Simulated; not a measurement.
**N started on an S site in zincblende ZnS, 64 atoms, charge 0**

How does the host give way around this defect, what does it cost to form, and which levels does it put into the gap? The levels of theory are PBEsol and HSE06.

Program: an electronic-structure code, PAW, plane waves. These are calculated values, not measurements.

### 1 The system as built

64 atoms (32 Zn, 31 S, 1 N); a = 10.713 Å, b = 10.713 Å, c = 10.713 Å, α = 90.00°, β = 90.00°, γ = 90.00°. All atoms were shaken off their sites by about 0.02 Å along each axis. Defect site 1: (0.625, 0.625, 0.625). Starting moments add up to 1 μB.

The runs, in order: (2) PBEsol relaxation at the single k point (¼, ¼, ¼), on 1 × NVIDIA GB300 Max-Q with 8 threads of Arm Neoverse-V2; (3) HSE06 single point at the single k point (¼, ¼, ¼), on 1 × NVIDIA GB300 Max-Q with 8 threads of Arm Neoverse-V2.

### 2 Relaxation of the positions (PBEsol)

in.yaml

```yaml
crystal:
  lattice:
    - [10.712536, 0.000000, 0.000000]
    - [0.000000, 10.712536, 0.000000]
    - [0.000000, 0.000000, 10.712536]
  atoms:
    - { symbol: Zn, position: [0.000007, 0.003201, 0.000962] }
    - { symbol: Zn, position: [0.001997, 0.998335, 0.499856] }
    - { symbol: Zn, position: [0.998592, 0.500254, 0.004110] }
    - { symbol: Zn, position: [0.000915, 0.496338, 0.502343] }
    - { symbol: Zn, position: [0.499481, 0.996631, 0.996675] }
    - { symbol: Zn, position: [0.500562, 0.001581, 0.502953] }
    - { symbol: Zn, position: [0.499082, 0.501516, 0.998553] }
    - { symbol: Zn, position: [0.497841, 0.500912, 0.500462], spin: 0.2 }
    - { symbol: Zn, position: [0.248357, 0.253058, 0.995806] }
    - { symbol: Zn, position: [0.253650, 0.251226, 0.498892] }
    - { symbol: Zn, position: [0.247632, 0.749346, 0.999150] }
    - { symbol: Zn, position: [0.249196, 0.752312, 0.497355] }
    - { symbol: Zn, position: [0.749657, 0.252781, 0.998082] }
    - { symbol: Zn, position: [0.752267, 0.250610, 0.499837] }
    - { symbol: Zn, position: [0.750108, 0.748255, 0.999272] }
    - { symbol: Zn, position: [0.751723, 0.750797, 0.500330], spin: 0.2 }
    - { symbol: Zn, position: [0.247463, 0.000214, 0.248115] }
    - { symbol: Zn, position: [0.251247, 0.001218, 0.750828] }
    - { symbol: Zn, position: [0.251160, 0.497459, 0.247143] }
    - { symbol: Zn, position: [0.247820, 0.499415, 0.751765] }
    - { symbol: Zn, position: [0.749332, 0.999195, 0.249000] }
    - { symbol: Zn, position: [0.750055, 0.999744, 0.750747] }
    - { symbol: Zn, position: [0.745474, 0.497304, 0.251069] }
    - { symbol: Zn, position: [0.751795, 0.500665, 0.749827], spin: 0.2 }
    - { symbol: Zn, position: [0.000566, 0.249434, 0.246580] }
    - { symbol: Zn, position: [0.999221, 0.248464, 0.749688] }
    - { symbol: Zn, position: [0.998792, 0.748455, 0.250252] }
    - { symbol: Zn, position: [0.000905, 0.747010, 0.749830] }
    - { symbol: Zn, position: [0.497636, 0.249540, 0.251293] }
    - { symbol: Zn, position: [0.497996, 0.249678, 0.751381] }
    - { symbol: Zn, position: [0.498293, 0.748462, 0.249354] }
    - { symbol: Zn, position: [0.499194, 0.748942, 0.749441], spin: 0.2 }
    - { symbol: S, position: [0.126596, 0.123939, 0.126513] }
    - { symbol: S, position: [0.128700, 0.123345, 0.625494] }
    - { symbol: S, position: [0.125813, 0.624062, 0.126065] }
    - { symbol: S, position: [0.126541, 0.625908, 0.625655] }
    - { symbol: S, position: [0.627604, 0.124147, 0.123899] }
    - { symbol: S, position: [0.626432, 0.124709, 0.627074] }
    - { symbol: S, position: [0.625133, 0.626065, 0.125931] }
    - { symbol: S, position: [0.374470, 0.374591, 0.121312] }
    - { symbol: S, position: [0.374486, 0.374546, 0.626566] }
    - { symbol: S, position: [0.376718, 0.874089, 0.126918] }
    - { symbol: S, position: [0.373937, 0.876599, 0.629033] }
    - { symbol: S, position: [0.877324, 0.375984, 0.123362] }
    - { symbol: S, position: [0.877065, 0.376686, 0.626618] }
    - { symbol: S, position: [0.874701, 0.875781, 0.126286] }
    - { symbol: S, position: [0.874303, 0.871154, 0.623026] }
    - { symbol: S, position: [0.376594, 0.123827, 0.375307] }
    - { symbol: S, position: [0.375212, 0.125638, 0.874476] }
    - { symbol: S, position: [0.371972, 0.623898, 0.376946] }
    - { symbol: S, position: [0.376420, 0.624033, 0.875293] }
    - { symbol: S, position: [0.874999, 0.121556, 0.377795] }
    - { symbol: S, position: [0.873180, 0.123847, 0.874701] }
    - { symbol: S, position: [0.876524, 0.624992, 0.375655] }
    - { symbol: S, position: [0.876389, 0.622688, 0.875851] }
    - { symbol: S, position: [0.127564, 0.375044, 0.375224] }
    - { symbol: S, position: [0.126212, 0.371619, 0.871630] }
    - { symbol: S, position: [0.123498, 0.875272, 0.376716] }
    - { symbol: S, position: [0.126433, 0.874827, 0.877155] }
    - { symbol: S, position: [0.625755, 0.373780, 0.371830] }
    - { symbol: S, position: [0.625147, 0.375214, 0.877710] }
    - { symbol: S, position: [0.625436, 0.874457, 0.376962] }
    - { symbol: S, position: [0.624385, 0.875137, 0.874248] }
    - { symbol: N, position: [0.627831, 0.623591, 0.625535], spin: 0.2 }
  symmetry: { detect: false }
kpoints:
  mp_grid: { grid: [1, 1, 1], shift: [0.25, 0.25, 0.25] }
hamiltonian:
  xc: pbesol
magnetization:
  spin_polarized: true
scf:
  occupations: { method: fermi_dirac, width: 0.01 }
relax:
  f_tol: 0.03
  max_steps: 80
  escape_saddle: false
  adjacent_minimum: "off"
output:
  forces: true
  eigenvalues: true
  populations: true
```

The run is started by

```
$ dft run in.yaml --threads 8 --pin off --max-ram 118750MiB --runs-dir r --events-out ev --progress --plain --backend cuda --devices 0,
```

After this run come: HSE06 single point.

What does the calculation give? Wanted: for each run, formation energy; host gap; top filled to lowest empty; moment.

The runs gave:

| level | time | formation energy (eV) | host gap (eV) | top filled to lowest empty (eV) | moment (μB) |
| --- | --- | --- | --- | --- | --- |
| PBEsol, relaxation | 10 s (GPU) | 3.23 | 2.07 | none | 0.83 |
| HSE06 | 3.2 min (GPU) | 3.95 | 3.48 | 0.25 | 1.00 |

| quantity | value |
| --- | --- |
| relaxation | 5 recorded steps, 1.93 eV gained |
| largest shift | 0.38 Å (Zn16) |
| largest local moment | +0.17 μB on N |

**In words.** Relaxation gains 1.93 eV, with shifts up to 0.38 Å (Zn16). The formation energy goes from 3.23 eV (PBEsol) to 3.95 eV (HSE06). The reservoirs are the elements' reference phases; where the defect changes the composition, the value depends on that choice. HSE06 shows no level inside the gap that the count of atoms sharing it marks as tightly localised. PBEsol leaves levels partly filled (a spacing under the smearing width does that too), while HSE06 opens a spacing of 0.25 eV. The host's edges were read at Γ, so band-like levels at this k point need not coincide with them. One k point and a cell of this size can leave errors of several tenths of an eV.
